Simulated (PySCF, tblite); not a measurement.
# C₈H₁₁P: geometry, infrared bands and NMR shifts

What infrared bands and NMR shifts should C₈H₁₁P (`C#CCP(C#CC)CC`) show?

The runs use tblite 0.8.0 and PySCF 2.14.0, with density-fitted response routines of our own; the level of theory stands in each step. All values are computed, except where a source is named. Atoms count from 0, in the outputs and in this text.

**1. The molecule as given**

20 atoms, charge 0, multiplicity 1; geometry from: force field or distance geometry start.

Bonds of the start (Å): C0–C1 1.20, C1–C2 1.47, C2–P3 1.85, P3–C4 1.84, C4–C5 1.21, C5–C6 1.46, P3–C7 1.88, C7–C8 1.51, C0–H9 1.08, C2–H10 1.12, C2–H11 1.08, C6–H12 1.12, C6–H13 1.10, C6–H14 1.12, C7–H15 1.11, C7–H16 1.11, C8–H17 1.10, C8–H18 1.13, C8–H19 1.12.

**2. Relaxing the molecule with GFN2-xTB**

What the job is given:

```
{"job": {"kind": "relax", "xc": "GFN2-xTB", "basis": "xTB"}, "charge": 0, "multiplicity": 1}
C     -0.080000     3.361700     0.492700
C     -0.152700     2.636200    -0.459600
C     -0.198200     1.703600    -1.601200
P      0.439000     0.038900    -1.100100
C     -0.954700    -0.998600    -0.496800
C     -1.887400    -1.665000    -0.122600
C     -3.020400    -2.468800     0.334100
C      1.655800     0.202900     0.325100
C      2.773800    -0.785600     0.096900
H     -0.050600     4.012600     1.357200
H     -1.271500     1.626400    -1.928400
H      0.425700     2.118900    -2.381800
H     -3.884400    -2.396300    -0.382400
H     -2.705500    -3.516700     0.397100
H     -3.329100    -2.054400     1.332700
H      2.017300     1.245500     0.415100
H      1.086400    -0.018400     1.246600
H      2.356200    -1.797300     0.008700
H      3.527300    -0.709700     0.934700
H      3.247800    -0.525200    -0.880800
```

On the command line:

```
$ OMP_NUM_THREADS=1 python probes_run.py task.json out
```

The driver reads the jobs from task.json and runs them one after another.

Log:

```text
step      E/eV     max force
  0    -682.58515    2.691
  1    -682.82613    2.362
  2    -682.87779    3.971
  3    -683.02218    1.191
  4    -683.01759    3.468
  5    -683.08714    0.829
  6    -683.11473    0.571
  7    -683.14403    0.669
  8    -683.16620    0.540
  9    -683.19019    0.420
 10    -683.21195    0.432
 11    -683.22371    0.299
 12    -683.22894    0.181
 13    -683.23317    0.169
 14    -683.23674    0.222
 15    -683.23925    0.179
 16    -683.24139    0.105
 17    -683.24408    0.149
 18    -683.24756    0.204
 19    -683.25109    0.221
 20    -683.25369    0.117
 21    -683.25527    0.093
 22    -683.25643    0.097
 23    -683.25763    0.109
 24    -683.25891    0.104
 25    -683.26035    0.117
 26    -683.26206    0.117
 27    -683.26400    0.134
 28    -683.26606    0.109
 29    -683.26817    0.094
 30    -683.27035    0.112
 31    -683.27245    0.175
 32    -683.27437    0.163
 33    -683.27634    0.095
 34    -683.27859    0.118
 35    -683.28121    0.184
 36    -683.28411    0.229
 37    -683.28687    0.164
 38    -683.28917    0.108
 39    -683.29128    0.128
 40    -683.29357    0.186
 41    -683.29605    0.177
 42    -683.29868    0.154
 43    -683.30154    0.164
 44    -683.30469    0.220
 45    -683.30805    0.243
 46    -683.31118    0.183
 47    -683.31362    0.146
 48    -683.31538    0.105
 49    -683.31659    0.101
 50    -683.31751    0.147
 51    -683.31871    0.106
 52    -683.32060    0.097
 53    -683.32256    0.259
 54    -683.32411    0.160
 55    -683.32571    0.126
 56    -683.32745    0.115
 57    -683.32866    0.113
 58    -683.33050    0.125
 59    -683.33255    0.162
 60    -683.33509    0.147
 61    -683.33755    0.115
 62    -683.33943    0.099
 63    -683.34071    0.097
 64    -683.34178    0.103
 65    -683.34286    0.078
 66    -683.34462    0.084
 67    -683.34573    0.085
 68    -683.34742    0.115
 69    -683.34929    0.122
 70    -683.35212    0.197
 71    -683.35556    0.240
 72    -683.35915    0.227
 73    -683.36180    0.097
 74    -683.36313    0.122
 75    -683.36452    0.192
 76    -683.36615    0.139
 77    -683.37014    0.102
 78    -683.37134    0.101
 79    -683.37328    0.105
 80    -683.37488    0.098
 81    -683.37729    0.111
 82    -683.37940    0.099
 83    -683.38084    0.084
 84    -683.38202    0.093
 85    -683.38340    0.111
 86    -683.38419    0.175
 87    -683.38673    0.129
 88    -683.38850    0.080
 89    -683.39033    0.093
 90    -683.39129    0.093
 91    -683.39228    0.059
 92    -683.39292    0.050
 93    -683.39329    0.067
 94    -683.39374    0.066
 95    -683.39417    0.043
 96    -683.39446    0.039
 97    -683.39480    0.048
 98    -683.39528    0.079
 99    -683.39588    0.091
100    -683.39647    0.060
101    -683.39693    0.074
102    -683.39734    0.059
103    -683.39791    0.080
104    -683.39898    0.082
105    -683.39972    0.141
106    -683.40040    0.054
107    -683.40084    0.054
108    -683.40110    0.048
109    -683.40127    0.064
110    -683.40142    0.037
111    -683.40163    0.044
112    -683.40192    0.055
113    -683.40211    0.030
114    -683.40227    0.028
115    -683.40243    0.035
116    -683.40260    0.027
117    -683.40274    0.030
118    -683.40283    0.017
119    -683.40288    0.014
120    -683.40293    0.018
121    -683.40299    0.017
122    -683.40304    0.015
123    -683.40308    0.016
124    -683.40312    0.016
125    -683.40316    0.018
126    -683.40319    0.015
127    -683.40322    0.012
128    -683.40326    0.014
129    -683.40330    0.013
130    -683.40335    0.016
131    -683.40343    0.017
132    -683.40351    0.017
133    -683.40358    0.019
134    -683.40364    0.014
135    -683.40368    0.015
136    -683.40372    0.014
137    -683.40375    0.016
138    -683.40378    0.013
139    -683.40381    0.016
140    -683.40384    0.015
141    -683.40387    0.014
142    -683.40389    0.014
143    -683.40390    0.012
144    -683.40392    0.013
145    -683.40395    0.016
146    -683.40398    0.020
147    -683.40402    0.024
148    -683.40406    0.021
149    -683.40410    0.012
150    -683.40414    0.014
151    -683.40419    0.016
152    -683.40425    0.017
153    -683.40431    0.013
154    -683.40434    0.010
155    -683.40436    0.008
```

The steps of the relaxation: (not every step is listed) (the energy doesn't fall at every step)

```
step  energy from step 0 (eV)  largest force (eV/Å)
   0                   0.0000                2.6905
   1                  -0.2410                2.3623
   2                  -0.2926                3.9713
   3                  -0.4370                1.1906
   4                  -0.4324                3.4680
   5                  -0.5020                0.8285
   6                  -0.5296                0.5706
   7                  -0.5589                0.6691
   8                  -0.5811                0.5400
  22                  -0.6713                0.0967
  36                  -0.6990                0.2289
  50                  -0.7324                0.1465
  64                  -0.7566                0.1034
  78                  -0.7862                0.1010
  92                  -0.8078                0.0498
 106                  -0.8152                0.0537
 120                  -0.8178                0.0179
 134                  -0.8185                0.0137
 148                  -0.8189                0.0208
 150                  -0.8190                0.0136
 151                  -0.8190                0.0164
 152                  -0.8191                0.0168
 153                  -0.8192                0.0133
 154                  -0.8192                0.0104
 155                  -0.8192                0.0081
```

Close pairs (by a distance rule), those that changed most:

| bond | before (Å) | after (Å) | change (Å) |
| --- | --- | --- | --- |
| P3–C4 | 1.839 | 1.765 | -0.075 |
| C8–H18 | 1.129 | 1.089 | -0.041 |
| C1–C2 | 1.475 | 1.439 | -0.036 |
| C6–H12 | 1.125 | 1.090 | -0.035 |
| C6–H14 | 1.124 | 1.090 | -0.034 |
| C0–H9 | 1.083 | 1.049 | -0.034 |
| C2–P3 | 1.852 | 1.884 | +0.033 |
| C2–H10 | 1.125 | 1.095 | -0.030 |

The final coordinates are the input of the step that follows.

**3. Vibrational analysis with GFN2-xTB**

What the job is given:

```
{"job": {"kind": "ir", "xc": "GFN2-xTB", "basis": "xTB"}, "charge": 0, "multiplicity": 1}
C     -0.950314     2.554830     0.792976
C     -0.588547     2.242731    -0.305427
C     -0.133439     1.820048    -1.603514
P      0.609500     0.088192    -1.605519
C     -0.658300    -0.709770    -0.672905
C     -1.529492    -1.356879    -0.148916
C     -2.574882    -2.081022     0.538122
C      1.834459     0.323910    -0.214666
C      2.436341    -1.007358     0.212435
H     -1.282580     2.849178     1.743061
H     -0.971233     1.810560    -2.308304
H      0.630396     2.506588    -1.984452
H     -3.485453    -2.071390    -0.061013
H     -2.267556    -3.114605     0.698596
H     -2.782058    -1.619503     1.503847
H      2.620242     0.992103    -0.581690
H      1.332273     0.809155     0.626930
H      1.653910    -1.679274     0.561671
H      3.154378    -0.861325     1.017771
H      2.947209    -1.485488    -0.621734
```

Log:

```text
mode    cm-1     km/mol
  1     -14.2      0.02
  2      44.0      0.33
  3      57.1      0.47
  4      76.9      0.66
  5     103.2      0.82
  6     131.3      0.23
  7     173.4      0.99
  8     208.1      0.28
  9     246.9      2.20
 10     269.7      1.40
 11     289.1      0.21
 12     295.2      0.04
 13     314.1      0.09
 14     347.9      1.39
 15     438.2      3.11
 16     559.5      9.03
 17     617.5     47.02
 18     631.9     18.19
 19     670.9     31.39
 20     705.1      4.63
 21     775.4     20.55
 22     803.9     24.30
 23     995.2      4.70
 24    1002.2     19.33
 25    1015.6      2.18
 26    1017.3      7.63
 27    1019.9      6.41
 28    1074.5      2.54
 29    1097.9      2.73
 30    1113.0      0.41
 31    1192.4      2.07
 32    1224.6      2.71
 33    1254.3      9.67
 34    1385.1      1.12
 35    1404.9      1.72
 36    1410.3      2.10
 37    1444.9      0.21
 38    1452.0      5.77
 39    1453.6      5.17
 40    1497.3      2.64
 41    1501.4      1.60
 42    2280.7     22.75
 43    2318.9     97.34
 44    2920.2     12.59
 45    2936.5     36.47
 46    2936.8     12.89
 47    2947.2      9.50
 48    2996.9     20.79
 49    2999.2     21.38
 50    3006.4     30.36
 51    3015.3     46.92
 52    3019.6     30.30
 53    3027.4     15.57
 54    3398.6      3.59
```

Which atoms move in the most intense modes:

```csv
cm⁻¹,km/mol,atoms
618,47.0,"H9 54 %, P3 17 %, C2 14 %"
671,31.4,"C7 35 %, P3 21 %, H9 16 %"
804,24.3,"C2 29 %, H10 25 %, H11 24 %"
2319,97.3,"C5 54 %, C4 45 %"
2936,36.5,"H15 78 %, H16 11 %"
3006,30.4,"H12 45 %, H13 28 %, H14 25 %"
3015,46.9,H18 79 %
3020,30.3,"H19 45 %, H17 45 %"
```

**4. Chemical shifts: PBE0/pcSseg-1**

Settings changed since step 3:

```diff
@@ -1,2 +1,2 @@
-{"job": {"kind": "ir", "xc": "GFN2-xTB", "basis": "xTB"}, "charge": 0, "multiplicity": 1}
+{"job": {"kind": "nmr", "xc": "PBE0", "basis": "pcSseg-1"}, "charge": 0, "multiplicity": 1}
 C     -0.950314     2.554830     0.792976
```

With the program's defaults for keys left out, this is: GIAO PBE0/pcSseg-1 NMR shielding, non-relativistic, gas phase.

Log:

```text
coarse grid: 17136 points
cycle   1  E = -651.9949260580  dE =  1.071e+00  |g| = 5.375e-01  |ddm| = 4.507e+00
cycle   2  E = -651.9858510632  dE =  9.075e-03  |g| = 5.637e-01  |ddm| = 1.468e+00
cycle   3  E = -652.0679240140  dE = -8.207e-02  |g| = 1.150e-01  |ddm| = 8.405e-01
cycle   4  E = -652.0703357611  dE = -2.412e-03  |g| = 6.103e-02  |ddm| = 1.512e-01
cycle   5  E = -652.0712156201  dE = -8.799e-04  |g| = 1.488e-02  |ddm| = 6.164e-02
cycle   6  E = -652.0712663736  dE = -5.075e-05  |g| = 6.441e-03  |ddm| = 2.376e-02
cycle   7  E = -652.0712754529  dE = -9.079e-06  |g| = 2.414e-03  |ddm| = 7.181e-03
final grid: 160688 points
cycle   8  E = -652.1293229046  dE = -3.691e-05  |g| = 1.032e-02  |ddm| = 5.640e-02
cycle   9  E = -652.1292839461  dE =  3.896e-05  |g| = 1.624e-02  |ddm| = 2.328e-02
cycle  10  E = -652.1293466870  dE = -6.274e-05  |g| = 3.913e-03  |ddm| = 1.516e-02
cycle  11  E = -652.1293504850  dE = -3.798e-06  |g| = 4.219e-04  |ddm| = 3.337e-03
cycle  12  E = -652.1293505147  dE = -2.971e-08  |g| = 2.733e-04  |ddm| = 6.317e-04
cycle  13  E = -652.1293505316  dE = -1.695e-08  |g| = 8.019e-05  |ddm| = 2.678e-04
cycle  14  E = -652.1293505332  dE = -1.579e-09  |g| = 1.866e-05  |ddm| = 1.026e-04
cycle  15  E = -652.1293505333  dE = -8.640e-11  |g| = 3.881e-06  |ddm| = 2.672e-05
converged SCF energy = -652.1293505333

GIAO shielding tensors (ppm)
atom      isotropic    diamagn.    paramagn.     s11        s22        s33       span
  0 C      109.867     259.094    -149.227     39.253     40.643    249.707    210.454
  1 C      101.513     264.960    -163.447      1.397     12.397    290.745    289.349
  2 C      165.554     253.792     -88.238    155.681    165.213    175.768     20.087
  3 P      377.587     966.806    -589.219    356.392    368.068    408.302     51.910
  4 C      103.167     270.960    -167.793     11.209     23.008    275.284    264.075
  5 C       75.143     275.009    -199.866    -18.467     -3.986    247.883    266.350
  6 C      180.634     254.975     -74.341    172.146    172.801    196.956     24.810
  7 C      160.855     252.868     -92.012    147.517    161.493    173.557     26.040
  8 C      174.776     247.338     -72.562    166.932    169.481    187.915     20.982
  9 H       30.100      35.498      -5.398     24.571     25.359     40.371     15.801
 10 H       29.036      28.526       0.510     23.949     27.300     35.859     11.909
 11 H       29.561      28.457       1.103     24.554     27.423     36.704     12.150
 12 H       29.579      27.783       1.795     24.435     27.681     36.620     12.185
 13 H       29.583      28.954       0.629     24.361     27.894     36.493     12.132
 14 H       29.474      32.795      -3.321     23.994     28.431     35.996     12.002
 15 H       30.510      31.645      -1.135     25.044     29.415     37.071     12.027
 16 H       29.070      33.775      -4.705     23.870     29.156     34.185     10.315
 17 H       30.369      31.920      -1.551     24.829     30.993     35.285     10.456
 18 H       30.271      28.935       1.335     25.289     27.280     38.243     12.954
 19 H       30.618      29.090       1.529     26.079     28.291     37.485     11.406
```

Wall time 52 s (1 thread of Arm Neoverse V1, shared host); peak memory 1 GiB.

The references, computed at this level on geometries of the same kind, shield at (ppm): ¹H TMS 31.72, ¹³C TMS 186.9, ³¹P H3PO4 318.4. Their shielding less the atom's gives the shift. The references are single molecules in the gas phase. Atoms listed in one row are averaged.

```
        atoms                                    environment  σ (ppm)  δ (ppm)  δ scaled to CDCl3
           C5                                  alkyne carbon     75.1    111.8              107.2
           C1                                  alkyne carbon    101.5     85.4               81.4
           C4                                  alkyne carbon    103.2     83.8               79.8
           C0                         terminal alkyne carbon    109.9     77.1               73.3
           C7                            sp3 CH2 bonded to P    160.9     26.1               23.5
           C2                propargylic sp3 CH2 bonded to P    165.6     21.4               18.9
           C8                                  methyl carbon    174.8     12.1                9.9
           C6                      propargylic methyl carbon    180.6      6.3                4.2
     H10, H11  hydrogen on a propargylic sp3 CH2 bonded to P    29.30     2.42               2.39
H12, H13, H14        hydrogen on a propargylic methyl carbon    29.55     2.17               2.15
     H15, H16             hydrogen on an sp3 CH2 bonded to P    29.79     1.93               1.92
           H9           hydrogen on a terminal alkyne carbon    30.10     1.62               1.63
H17, H18, H19                    hydrogen on a methyl carbon    30.42     1.30               1.33
           P3                       phosphorus bonded to 3 C    377.6    -59.2                  –
```

The scaled column applies a straight-line fit of computed shieldings to shifts measured in CDCl3 (root-mean-square error 0.16 ppm for H, 1.9 ppm for C).

Charges from the same density, by scheme (e):

| atoms | Mulliken | IAO | Hirshfeld | ESP fit |
| --- | --- | --- | --- | --- |
| C0 | -0.36 | -0.26 | -0.12 | -0.34 |
| C1 | 0.16 | -0.02 | -0.04 | -0.17 |
| C2 | -0.32 | -0.45 | -0.10 | -0.03 |
| P3 | 0.43 | 0.56 | 0.19 | -0.30 |
| C4 | -0.20 | -0.33 | -0.14 | -0.02 |
| C5 | -0.35 | -0.01 | -0.03 | 0.07 |
| C6 | -0.17 | -0.44 | -0.09 | -0.55 |
| C7 | -0.44 | -0.42 | -0.11 | 0.30 |
| C8 | -0.27 | -0.42 | -0.12 | -0.49 |

Mayer bond orders: C0–C1 2.56, C1–C2 1.07, C2–P3 0.94, P3–C4 0.86, C4–C5 2.75, C5–C6 1.20, P3–C7 0.97, C7–C8 1.05.

Orbitals, density, ELF and potential are computed afterwards from the orbital file.

Frontier orbitals at PBE0/pcSseg-1, with the share of their density that lies nearest to each atom:

| orbital | energy (eV) | lies on |
| --- | --- | --- |
| HOMO | -6.55 | P3 44 %; C5 18 %; C4 12 % |
| LUMO | 0.13 | P3 25 %; C5 18 %; C4 13 % |

ELF in a plane through or near 7 of the atoms.

Ten even steps from ' ' (0.00) to '@' (1.00):
```
                                                        
                                                        
                        ......                          
                    ..--====--::                        
                    ::++****++--..                      
                    ==**--****==..                      
                    ==**::++**::                        
                    ..==**==::    ..                    
                              --++++--....----::        
            **@@%%======....==##%%##**++++****--        
          ::@@@@@@%%==##--..++##%%####%%::--++::        
          ::@@@@@@##**----  ::**##******==**++..        
            ::====++@@%%--    ::====..::@@@@@@++        
                ..==::..%%@@**        ::@@@@@@**        
                ::**----@@@@@@          ==%%**          
                ..--++--++@@@@..                        
                  ..::....--::                          
                                                        
                                                        
                                                        
```
The map spans 13.2 Å across and 10.7 Å up, centred on the molecule. Atoms in the plane (x, y in Å): C1 (-0.7, 2.2), C6 (3.3, -0.4), C7 (-1.7, -0.7), C8 (-1.5, -2.2), H13 (3.7, -1.5), H15 (-2.8, -0.5), H17 (-0.4, -2.4).

On the surface of density 0.002 e/bohr³ the electrostatic potential runs from -1.11 V near C0 to 1.11 V near H9.

**5. Summary of results**

| quantity | value |
| --- | --- |
| strongest single infrared mode (GFN2-xTB) | 2319 cm⁻¹, 97 km/mol |
| zero-point energy (GFN2-xTB) | 98.8 kcal/mol |
| ¹³C shifts against TMS (PBE0/pcSseg-1) | 111.8, 85.4, 83.8, 77.1, 26.1, 21.4, 12.1, 6.3 ppm |
| ¹H shifts against TMS (PBE0/pcSseg-1) | 2.42, 2.17, 1.93, 1.62, 1.30 ppm |
| ³¹P shifts against H3PO4 (PBE0/pcSseg-1) | -59.2 ppm |
| surface potential, least and greatest | -1.11 V and 1.11 V |

Relaxing lowered the energy by 0.819 eV in 155 steps; the bonded pair that moved most is P3–C4, from 1.839 to 1.765 Å. The lowest mode is slightly imaginary (14i cm⁻¹), a soft motion within the noise of the Hessian, so the minimum is not strictly shown. The strongest single mode, at 2319 cm⁻¹, moves mainly C5 and C4. GFN2-xTB is a fitted tight-binding method: band positions and strengths are rough. Its intensities can rank the bands wrongly. At PBE0/pcSseg-1: The largest span, 289 ppm, is at C1, where the paramagnetic term is -163 ppm.
